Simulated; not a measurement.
# Alloy of GaAs and GaBi (2 of 32 As sites exchanged), 64 atoms

How does this alloy cell relax, and what gap do PBEsol and HSE06 give?

Method: density functional theory, PAW datasets, plane waves.

### 1 The starting cell

64 atoms (32 Ga, 30 As, 2 Bi); a = 11.401 Å, b = 11.401 Å, c = 11.401 Å, α = 90.00°, β = 90.00°, γ = 90.00°. All atoms were shaken off their sites by about 0.02 Å along each axis.

Steps to follow: (2) PBEsol cell relaxation at the single k point (¼, ¼, ¼), on 1 × NVIDIA GB200 with 8 threads of Arm Neoverse-V2; (3) HSE06 single point at the Γ point alone, on 1 × NVIDIA GB200 with 8 threads of Arm Neoverse-V2.

### 2 PBEsol relaxation of the cell and the positions

in.yaml reads:

```yaml
crystal:
  lattice:
    - [11.401329, 0.000000, 0.000000]
    - [0.000000, 11.401329, 0.000000]
    - [0.000000, 0.000000, 11.401329]
  atoms:
    - { symbol: Ga, position: [0.000508, 0.997685, 0.002074] }
    - { symbol: Ga, position: [0.999214, 0.001758, 0.500367] }
    - { symbol: Ga, position: [0.002158, 0.499556, 0.997988] }
    - { symbol: Ga, position: [0.001208, 0.498105, 0.502584] }
    - { symbol: Ga, position: [0.500573, 0.998053, 0.997930] }
    - { symbol: Ga, position: [0.496858, 0.000482, 0.497879] }
    - { symbol: Ga, position: [0.500060, 0.503119, 0.999547] }
    - { symbol: Ga, position: [0.500851, 0.502026, 0.499080] }
    - { symbol: Ga, position: [0.252534, 0.251353, 0.999544] }
    - { symbol: Ga, position: [0.250705, 0.251933, 0.499332] }
    - { symbol: Ga, position: [0.252408, 0.752039, 0.998577] }
    - { symbol: Ga, position: [0.251868, 0.751359, 0.502241] }
    - { symbol: Ga, position: [0.749139, 0.249185, 0.997262] }
    - { symbol: Ga, position: [0.750786, 0.245874, 0.498853] }
    - { symbol: Ga, position: [0.746788, 0.753050, 0.999804] }
    - { symbol: Ga, position: [0.750347, 0.747186, 0.498048] }
    - { symbol: Ga, position: [0.250391, 0.999103, 0.251443] }
    - { symbol: Ga, position: [0.251282, 0.999447, 0.748717] }
    - { symbol: Ga, position: [0.250400, 0.500438, 0.247846] }
    - { symbol: Ga, position: [0.251369, 0.500981, 0.752542] }
    - { symbol: Ga, position: [0.751355, 0.997204, 0.249018] }
    - { symbol: Ga, position: [0.748053, 0.000821, 0.752469] }
    - { symbol: Ga, position: [0.752032, 0.504503, 0.246701] }
    - { symbol: Ga, position: [0.747908, 0.497283, 0.754242] }
    - { symbol: Ga, position: [0.998078, 0.251543, 0.252151] }
    - { symbol: Ga, position: [0.001720, 0.250336, 0.753682] }
    - { symbol: Ga, position: [0.000554, 0.749964, 0.250197] }
    - { symbol: Ga, position: [0.001004, 0.747533, 0.752454] }
    - { symbol: Ga, position: [0.500129, 0.253999, 0.251810] }
    - { symbol: Ga, position: [0.503500, 0.249999, 0.749225] }
    - { symbol: Ga, position: [0.499984, 0.748198, 0.251469] }
    - { symbol: Ga, position: [0.497920, 0.750554, 0.749270] }
    - { symbol: As, position: [0.123470, 0.125707, 0.125362] }
    - { symbol: As, position: [0.125840, 0.125565, 0.623019] }
    - { symbol: As, position: [0.125355, 0.626863, 0.126237] }
    - { symbol: As, position: [0.124673, 0.624321, 0.624910] }
    - { symbol: As, position: [0.627494, 0.124717, 0.123908] }
    - { symbol: As, position: [0.626030, 0.120422, 0.625186] }
    - { symbol: As, position: [0.627879, 0.622330, 0.122406] }
    - { symbol: As, position: [0.627718, 0.626507, 0.625679] }
    - { symbol: As, position: [0.375987, 0.375281, 0.125582] }
    - { symbol: As, position: [0.373729, 0.374208, 0.624965] }
    - { symbol: As, position: [0.373184, 0.874960, 0.127048] }
    - { symbol: As, position: [0.372784, 0.875481, 0.627704] }
    - { symbol: As, position: [0.875168, 0.376750, 0.129298] }
    - { symbol: As, position: [0.874292, 0.374936, 0.624864] }
    - { symbol: As, position: [0.876354, 0.876915, 0.124732] }
    - { symbol: As, position: [0.877164, 0.875418, 0.626545] }
    - { symbol: As, position: [0.374495, 0.123889, 0.373672] }
    - { symbol: As, position: [0.373110, 0.126388, 0.873910] }
    - { symbol: As, position: [0.377895, 0.622227, 0.375024] }
    - { symbol: As, position: [0.374372, 0.623317, 0.875618] }
    - { symbol: As, position: [0.873506, 0.121027, 0.373544] }
    - { symbol: As, position: [0.873888, 0.625637, 0.377292] }
    - { symbol: As, position: [0.873788, 0.625987, 0.873184] }
    - { symbol: As, position: [0.125468, 0.375805, 0.374593] }
    - { symbol: As, position: [0.125540, 0.873950, 0.372492] }
    - { symbol: As, position: [0.123366, 0.873757, 0.878539] }
    - { symbol: As, position: [0.626596, 0.371563, 0.373392] }
    - { symbol: As, position: [0.622978, 0.374938, 0.873650] }
    - { symbol: As, position: [0.626566, 0.872541, 0.372253] }
    - { symbol: As, position: [0.624110, 0.875145, 0.877171] }
    - { symbol: Bi, position: [0.875271, 0.127793, 0.877551] }
    - { symbol: Bi, position: [0.126398, 0.374782, 0.878136] }
  symmetry: { detect: false }
kpoints:
  mp_grid: { grid: [1, 1, 1], shift: [0.25, 0.25, 0.25] }
hamiltonian:
  xc: pbesol
scf:
  occupations: { method: fermi_dirac, width: 0.01 }
relax:
  f_tol: 0.03
  max_steps: 80
  escape_saddle: false
  adjacent_minimum: "off"
  cell: { fix: [shape] }
output:
  forces: true
  eigenvalues: true
  populations: true
```

On the command line:

```sh
$ dft run in.yaml --threads 8 --pin off --max-ram 118750MiB --runs-dir r --events-out ev --progress --plain --backend cuda --devices 0, --max-vram 170GiB
```

Standard output:

```text
Pseudopotentials: kind: paw
Functional definition: PBEsol
  exchange = pbesol_x
  correlation = pbesol_c
Crystal: 64 atoms, lattice volume = 1482.062 Å³
Basis set: ecut = 420 eV, 28887 PW (Γ), exchange–correlation on 160×160×160 points (8 copies of the dense FFT grid, shifted against one another)
Bands: 538, of which v1, the nominal top of the filled ones, is band 448 counted from 1 (447 counted from 0)
Symmetry: 1 space group operations
k-points: 1
Non-local potential: Ga, projectors of the file, l = 0: 2, l = 1: 2, l = 2: 3, l = 3: 1
Non-local potential: As, projectors of the file, l = 0: 2, l = 1: 2, l = 2: 3, l = 3: 1
Non-local potential: Bi, projectors of the file, l = 0: 2, l = 1: 2, l = 2: 2, l = 3: 2
PAW form: soft (Blöchl's): semilocal exchange-correlation on the pseudo side does not see the compensation charge
PAW frozen core: Ga, regenerated for the run's functional, and the local potential with it (the file was generated under x = pbe(κ = 0.804, μ = 0.2195149727645171), c = pbe(β = 0.06672455060314922))
PAW frozen core: As, regenerated for the run's functional, and the local potential with it (the file was generated under x = pbe(κ = 0.804, μ = 0.2195149727645171), c = pbe(β = 0.06672455060314922))
PAW frozen core: Bi, regenerated for the run's functional, and the local potential with it (the file was generated under x = pbe(κ = 0.804, μ = 0.2195149727645171), c = pbe(β = 0.06672455060314922))
PAW one-centre angular grid: Ga, 590 points (default); XC on 64 Gauss nodes
PAW one-centre angular grid: As, 590 points (default); XC on 64 Gauss nodes
PAW one-centre angular grid: Bi, 590 points (default); XC on 64 Gauss nodes
Initial density: superposition of atomic densities (neutral atoms: chi_scale 0, normalization atom), corrected by the library's trained network
Initial wavefunctions: pseudopotential atomic-orbital guess
Functional: x = pbesol(κ = 0.804, μ = 0.12345679012345678), c = pbesol(β = 0.046)
SCF iter   1: F=—  HF=-288673.162765 eV  |F-HF|=—  |Δ(HF+E_count)|=         —  Δρ=4.19e-3  dr2=3.38e-1  ethr=1.77e-3  ⟨swp⟩=6.0  Hψ=1811  notcnv=0
preconditioner: auto → Resta (q_TF=auto, 2.509 Å⁻¹)  ε∞=3.6  [insulator: Δε(μ)=1.125 eV  Ē_g=14.716 eV  σ=0.010 eV  W_gap=1.00  n_scr=388 (ndim 8)  ℏωp=23.5 eV  f_vac=0.090  D(μ)=0.00/eV (n_scr^D=0)  ε∞_Penn≈3.6]
SCF iter   2: F=—  HF=-288673.088846 eV  |F-HF|=—  |Δ(HF+E_count)|=   7.39e-2  Δρ=2.02e-3  dr2=8.21e-2  ethr=3.77e-5  ⟨swp⟩=2.0  Hψ=752  notcnv=0  defer=85
SCF iter   3: F=—  HF=-288673.081901 eV  |F-HF|=—  |Δ(HF+E_count)|=   6.95e-3  Δρ=7.29e-4  dr2=1.16e-2  ethr=9.17e-6  ⟨swp⟩=2.0  Hψ=585  notcnv=0  defer=85
SCF iter   4: F=—  HF=-288673.083778 eV  |F-HF|=—  |Δ(HF+E_count)|=   1.88e-3  Δρ=2.83e-4  dr2=1.37e-3  ethr=1.29e-6  ⟨swp⟩=2.0  Hψ=746  notcnv=0  defer=85
SCF iter   5: F=—  HF=-288673.080606 eV  |F-HF|=—  |Δ(HF+E_count)|=   3.17e-3  Δρ=1.04e-4  dr2=2.32e-4  ethr=1.53e-7  ⟨swp⟩=2.0  Hψ=741  notcnv=0  defer=85
SCF iter   6: F=—  HF=-288673.080776 eV  |F-HF|=—  |Δ(HF+E_count)|=   1.70e-4  Δρ=3.67e-5  dr2=1.71e-5  ethr=2.59e-8  ⟨swp⟩=2.0  Hψ=898  notcnv=0  defer=85
SCF iter   7: F=—  HF=-288673.083444 eV  |F-HF|=—  |Δ(HF+E_count)|=   2.67e-3  Δρ=8.88e-6  dr2=3.79e-6  ethr=1.91e-9  ⟨swp⟩=2.0  Hψ=901  notcnv=0  defer=85
SCF iter   8: F=—  HF=-288673.083445 eV  |F-HF|=—  |Δ(HF+E_count)|=   7.82e-7  Δρ=2.99e-6  dr2=1.95e-7  ethr=4.23e-10  ⟨swp⟩=2.0  Hψ=898  notcnv=0  defer=85
SCF iter   9: F=-288673.083445 eV  HF=-288673.083445 eV  |F-HF|=2.07e-8  |Δ(HF+E_count)|=   1.65e-8  Δρ=1.28e-6  dr2=2.15e-8  ethr=1.12e-11  ⟨swp⟩=10.0  Hψ=2842  notcnv=0
SCF 1 converged in 9 iterations: F = -288673.083445 eV  dr2 = 2.15e-8
relax step   1: F+E_penalty+E_count = -288673.08344509 eV  Δ(F+E_penalty+E_count) = +0.000e0 eV  max|allowed force component| = 2.880e0 eV/Å  Δτ_max = 0.0000 Å  P = +0.439 GPa  Ω = 1482.062 Å³  fix = [alpha, beta, gamma, b/a, c/a]  reactions: b/a +0.009, c/a -0.059 GPa; alpha +0.701, beta +0.761, gamma +0.892 GPa/rad  (9 SCF iters, dr2 threshold 1.00e-7 eV, accepted)
[... 1 line left out ...]
[... 56 lines left out ...]
  atom  31  Ga    -0.00084750     0.00541254    -0.00173946
  atom  32  Ga     0.00256651     0.00154409     0.00264351
  atom  33  As     0.00639818    -0.00749158     0.00828873
  atom  34  As     0.00407711    -0.00717871    -0.00444253
  atom  35  As     0.00008430    -0.00067476     0.00085726
  atom  36  As     0.00237681    -0.00009444     0.00325884
  atom  37  As    -0.00802279     0.00125643     0.00603048
  atom  38  As    -0.00287406    -0.00009346     0.00025772
  atom  39  As    -0.00098897    -0.00016565    -0.00031921
  atom  40  As     0.00111005    -0.00035644    -0.00151867
  atom  41  As     0.00278990    -0.00358235    -0.00014861
  atom  42  As     0.00303623     0.00254667    -0.00270149
  atom  43  As     0.00135899    -0.00198460    -0.00262613
  atom  44  As     0.00238466     0.00121595    -0.00411569
  atom  45  As    -0.00993373     0.00702762     0.00570700
  atom  46  As    -0.00267861     0.00627916    -0.00581035
  atom  47  As    -0.00008637    -0.00317246     0.00383174
  atom  48  As    -0.00330489     0.00147926     0.00322674
  atom  49  As    -0.00231454    -0.00031597    -0.00137082
  atom  50  As     0.00775220    -0.00231732     0.00260656
  atom  51  As     0.00077011     0.00181176     0.00011485
  atom  52  As    -0.00039506     0.00234595    -0.00319562
  atom  53  As     0.00110226     0.00228179     0.00014259
  atom  54  As    -0.00163306    -0.00119443     0.00098882
  atom  55  As    -0.00453716     0.00437393     0.00166914
  atom  56  As     0.00295855    -0.00078574    -0.00255156
  atom  57  As    -0.00099275    -0.00382928     0.00270115
  atom  58  As     0.00442819     0.00065570    -0.00187590
  atom  59  As    -0.00438101    -0.00050403     0.00134639
  atom  60  As    -0.00535040     0.00537909     0.00546584
  atom  61  As    -0.00177003    -0.00208639     0.00379685
  atom  62  As    -0.00497472    -0.00621008    -0.00282829
  atom  63  Bi     0.00816061    -0.00526744    -0.00928782
  atom  64  Bi     0.00494121     0.01075870    -0.01410783
  max |Σ_I F_I| component: 4.77e-7 eV/Å
--- Stress (GPa, compression-positive) ---
       -0.000334      -0.816117      -0.796783
       -0.816117       0.000030      -0.796889
       -0.796783      -0.796889       0.018296
  P = ⅓ Tr σ = 0.0060 GPa (0.060 kbar)
--- Band table (eV) ---
[... 1 line left out ...]
--- Relaxed structure (4 steps of the walk, 4 accepted, 1 SCFs on fresh bases) ---
  F+E_penalty+E_count = -288675.05608262 eV   max|allowed force component| = 1.411e-2 eV/Å   (the final SCF, on the basis selected at the relaxed cell)
  cell:  # Å, volume = 1481.2502 Å³
    - [11.399246317563616, -3.2227203472565356e-143, -1.0351714834751224e-142]
    - [-3.2227203472565356e-143, 11.399246317563616, -7.4427380865441965e-112]
    - [-1.0351714834751224e-142, -7.4427380865441965e-112, 11.399246317563616]
  atoms:
    - { symbol: Ga, position: [0.009826419832888579, 0.9907992048674018, 0.00957960886473339] }
    - { symbol: Ga, position: [1.000156421138994, -0.0016141877962449328, 0.4984223863364497] }
[... 62 atoms left out; the next input holds them all, rounded ...]
--- Löwdin populations: 64 sites ---
  site symbol       q [e]
     0     Ga     13.0274
     1     Ga     12.9601
     2     Ga     13.0257
     3     Ga     12.9571
     4     Ga     12.9578
     5     Ga     12.9628
     6     Ga     12.9565
     7     Ga     12.9598
     8     Ga     13.0256
     9     Ga     12.9572
    10     Ga     12.9566
    11     Ga     12.9597
    12     Ga     13.0275
    13     Ga     12.9600
    14     Ga     12.9578
    15     Ga     12.9628
    16     Ga     12.9647
    17     Ga     12.9530
    18     Ga     12.9556
    19     Ga     13.0339
    20     Ga     12.9557
    21     Ga     13.0277
    22     Ga     12.9647
    23     Ga     12.9531
    24     Ga     12.9517
    25     Ga     13.0949
    26     Ga     12.9647
    27     Ga     12.9533
    28     Ga     12.9646
    29     Ga     12.9533
    30     Ga     12.9589
    31     Ga     12.9679
    32     As     14.9942
    33     As     14.9943
    34     As     14.9978
    35     As     14.9988
    36     As     14.9995
    37     As     14.9970
    38     As     15.0015
    39     As     15.0014
    40     As     14.9977
    41     As     14.9989
    42     As     15.0016
    43     As     15.0013
    44     As     14.9941
    45     As     14.9943
    46     As     14.9994
    47     As     14.9972
    48     As     15.0026
    49     As     14.9972
    50     As     15.0018
    51     As     14.9985
    52     As     14.9996
    53     As     15.0026
    54     As     14.9972
    55     As     14.9999
    56     As     15.0026
    57     As     14.9974
    58     As     15.0027
    59     As     14.9972
    60     As     15.0017
    61     As     14.9987
    62     Bi     14.7625
    63     Bi     14.7633
  spilling = 0.001421 (of n_electrons = 896.000000)
```

Wall time 5.2 s (1 × NVIDIA GB200 with 8 threads of Arm Neoverse-V2, shared host); peak host memory 2.1 GiB.

The walk (solves on a freshly chosen basis count as rows, and their energies jump a little):

```
accepted step  energy change (eV)  largest force component (eV/Å)  SCF cycles  pressure (GPa)
            1               0.000                           2.880           9            0.44
            2              -1.841                           0.460           7           -0.17
            3              -1.970                           0.033           6           -0.02
            4              -1.973                           0.014           7            0.01
            5              -1.973                           0.014           4            0.01
```

Largest shifts, less the median shift:

```
atom  shift (Å)      dx      dy      dz
Ga26      0.286  -0.016  -0.004  -0.285
 Ga3      0.212  -0.130   0.113   0.123
Ga22      0.200  -0.084  -0.119  -0.138
Ga13      0.198  -0.089   0.120   0.130
Ga20      0.190   0.096   0.096  -0.133
 Ga9      0.184   0.084  -0.126   0.104
 Ga1      0.153   0.108  -0.077   0.076
As46      0.091  -0.026   0.039  -0.078
```

|  | before | after | change |
| --- | --- | --- | --- |
| a (Å) | 11.401 | 11.399 | -0.02 % |
| b (Å) | 11.401 | 11.399 | -0.02 % |
| c (Å) | 11.401 | 11.399 | -0.02 % |
| volume (Å³/atom) | 23.157 | 23.145 | -0.05 % |

Bonds in the relaxed cell, counted within a distance cut:

```
 pair  count  mean (Å)  spread (Å)  least   most
As–Ga    120     2.457       0.012  2.423  2.476
Bi–Ga      8     2.643       0.007  2.634  2.651
```

Top filled level 7.861 eV, lowest empty level 8.931 eV: 1.07 eV apart at the single k point (¼, ¼, ¼).

(Continued in part 2 of 2.)
